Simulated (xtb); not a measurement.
# GFN2-xTB run of CH4As (SMILES [CH2][AsH2])

Aim: the vertical electron affinity of CH4As at GFN2-xTB, from 2 runs. 

Program for the calculation: xtb 6.7.1.

8 further runs of the same task are left out: 8 set aside as unsound or not needed.

**1. The molecule**

CH4As has 6 atoms, charge 0, and is taken as a doublet. As SMILES, `[CH2][AsH2]`. Geometry: a GFN2-xTB relaxation, a rough one for these elements and not checked as a minimum. This is one conformer, not always the lowest.

Bond lengths: C1–As2 1.879 Å, C1–H3 1.081 Å, C1–H4 1.081 Å, As2–H5 1.499 Å, As2–H6 1.499 Å. Angles: C1–As2–H5 96.9°, C1–As2–H6 96.9°, As2–C1–H3 118.9°, As2–C1–H4 118.9°, H5–As2–H6 92.4°, H3–C1–H4 113.7°.

**2. Energy and forces at GFN2-xTB**

Input file .CHRG:

```
0
```

Input file .UHF:

```
1
```

Input file mol.xyz:

```xyz
6

C     -0.15479000    -0.84759000     0.01969000
As     0.57154000     0.85669000     0.33558000
H     -0.76411000    -1.30658000     0.78560000
H      0.41152000    -1.55666000    -0.56833000
H      0.66670000     1.28032000    -1.09925000
H     -0.73086000     1.57382000     0.52670000
```

The run is started by

```console
xtb --gfn2 --json --grad -- mol.xyz > out.txt
```

Standard output:

```text
* xtb version 6.7.1
[...]
          :  # basis functions                  18          :
[...]
          :  # electrons                        13          :
[...]
          :  Hamiltonian                  GFN2-xTB          :
[...]
          :  net charge                          0          :
          :  unpaired electrons                  1          :
[...]
   *** convergence criteria satisfied after 11 iterations ***
[...]
         ::                     SUMMARY                     ::
         :::::::::::::::::::::::::::::::::::::::::::::::::::::
         :: total energy              -6.445292442211 Eh    ::
         :: gradient norm              0.000364990563 Eh/a0 ::
         :: HOMO-LUMO gap              4.433742655517 eV    ::
         ::.................................................::
         :: SCC energy                -6.503194992604 Eh    ::
         :: -> isotropic ES            0.002553911561 Eh    ::
         :: -> anisotropic ES          0.000648411538 Eh    ::
         :: -> anisotropic XC          0.003823722205 Eh    ::
         :: -> dispersion             -0.002192720943 Eh    ::
         :: repulsion energy           0.057902550393 Eh    ::
         :: add. restraining           0.000000000000 Eh    ::
         :: total charge               0.000000000000 e     ::
         :::::::::::::::::::::::::::::::::::::::::::::::::::::
[...]
         7        1.0000           -0.3275752              -8.9138 (HOMO)
         8                         -0.1646382              -4.4800 (LUMO)
[...]
     #   Z          covCN         q      C6AA      α(0)
     1   6 C        2.776    -0.138    31.504     9.193
     2  33 As       2.869     0.064   212.434    26.712
     3   1 H        0.926     0.046     2.374     2.410
     4   1 H        0.926     0.046     2.376     2.410
     5   1 H        0.972    -0.009     3.203     2.797
     6   1 H        0.972    -0.009     3.208     2.799
[...]
     #   Z sym  total        # sym  WBO       # sym  WBO       # sym  WBO
 ---------------------------------------------------------------------------
     1   6 C    3.393 --     2 As   1.400     4 H    0.957     3 H    0.957
     2  33 As   3.362 --     1 C    1.400     6 H    0.945     5 H    0.945
     3   1 H    0.998 --     1 C    0.957
     4   1 H    0.998 --     1 C    0.957
     5   1 H    0.999 --     2 As   0.945
     6   1 H    0.999 --     2 As   0.945
 ---------------------------------------------------------------------------
[...]
molecular dipole:
                 x           y           z       tot (Debye)
 q only:        0.080       0.030       0.063
   full:       -0.049      -0.107      -0.022       0.305
molecular quadrupole (traceless):
[...]
          | TOTAL ENERGY               -6.445292442211 Eh   |
          | GRADIENT NORM               0.000364990563 Eh/α |
          | HOMO-LUMO GAP               4.433742655517 eV   |
           -------------------------------------------------
[...]
```

Standard error:

```text
normal termination of xtb
```

Wall time 0.025 s (1 thread of Intel Xeon Platinum 8375C at 2.90GHz (Ice Lake), shared host).

**3. The singlet anion, same level**

Input file input.inp:

```
$chrg -1
$spin 0
$end
```

mol.xyz is that of step 2.

The run is started by

```console
xtb --grad --input input.inp -- mol.xyz | tee mol.out
```

Standard output, cut to the lines that bear on the results:

```text
* xtb version 6.7.1
[...]
          :  # basis functions                  18          :
[...]
          :  # electrons                        14          :
[...]
          :  Hamiltonian                  GFN2-xTB          :
[...]
          :  net charge                         -1          :
          :  unpaired electrons                  0          :
[...]
   *** convergence criteria satisfied after 10 iterations ***
[...]
         ::                     SUMMARY                     ::
         :::::::::::::::::::::::::::::::::::::::::::::::::::::
         :: total energy              -6.627427399489 Eh    ::
         :: gradient norm              0.054860504246 Eh/a0 ::
         :: HOMO-LUMO gap              2.590996645110 eV    ::
         ::.................................................::
         :: SCC energy                -6.685329949883 Eh    ::
         :: -> isotropic ES            0.139918323319 Eh    ::
         :: -> anisotropic ES          0.004569492066 Eh    ::
         :: -> anisotropic XC          0.003913582247 Eh    ::
         :: -> dispersion             -0.003443268558 Eh    ::
         :: repulsion energy           0.057902550393 Eh    ::
         :: add. restraining           0.000000000000 Eh    ::
         :: total charge              -1.000000000000 e     ::
         :::::::::::::::::::::::::::::::::::::::::::::::::::::
[...]
         7        2.0000           -0.0357424              -0.9726 (HOMO)
         8                          0.0594750               1.6184 (LUMO)
[...]
molecular dipole:
                 x           y           z       tot (Debye)
 q only:       -0.045      -0.130      -0.013
   full:       -0.235      -0.141      -0.173       0.825
molecular quadrupole (traceless):
[...]
          | TOTAL ENERGY               -6.627427399489 Eh   |
          | GRADIENT NORM               0.054860504246 Eh/α |
          | HOMO-LUMO GAP               2.590996645110 eV   |
           -------------------------------------------------
[...]
```

Standard error:

```text
normal termination of xtb
```

Wall time 0.025 s (1 thread of Intel Xeon Platinum 8375C at 2.90GHz (Ice Lake), shared host).

**4. What came out**

At GFN2-xTB:

| quantity | value |
| --- | --- |
| doublet CH4As: total energy | -6.44529 Eh |
| doublet CH4As: dipole moment | 0.30 D |
| doublet CH4As: HOMO energy (partly filled) | -8.91 eV |
| doublet CH4As: LUMO energy | -4.48 eV |
| doublet CH4As: dispersion energy | -5.76 kJ/mol |
| doublet CH4As: largest force on an atom | 0.015 eV/Å |
| doublet CH4As: mean polarisability (D4 model) | 46.3 bohr³ |
| singlet anion: total energy | -6.62743 Eh |
| singlet anion: HOMO energy | -0.97 eV |
| singlet anion: LUMO energy | 1.62 eV |
| singlet anion: HOMO–LUMO gap | 2.59 eV |
| singlet anion: dispersion energy | -9.04 kJ/mol |
| singlet anion: largest force on an atom | 1.851 eV/Å |
| singlet anion: mean polarisability (D4 model) | 53.3 bohr³ |
| vertical electron affinity (to the singlet anion) | 4.956 eV |

**Reading.** At fixed nuclei the extra electron is bound by 4.96 eV (478 kJ/mol). A minimal valence basis can't be trusted even for the sign of an electron affinity. No empirical shift is applied, and without it xTB methods put this difference several eV too high. Mulliken charges (singlet anion) run from -0.27 on C1 to -0.11 on H3.
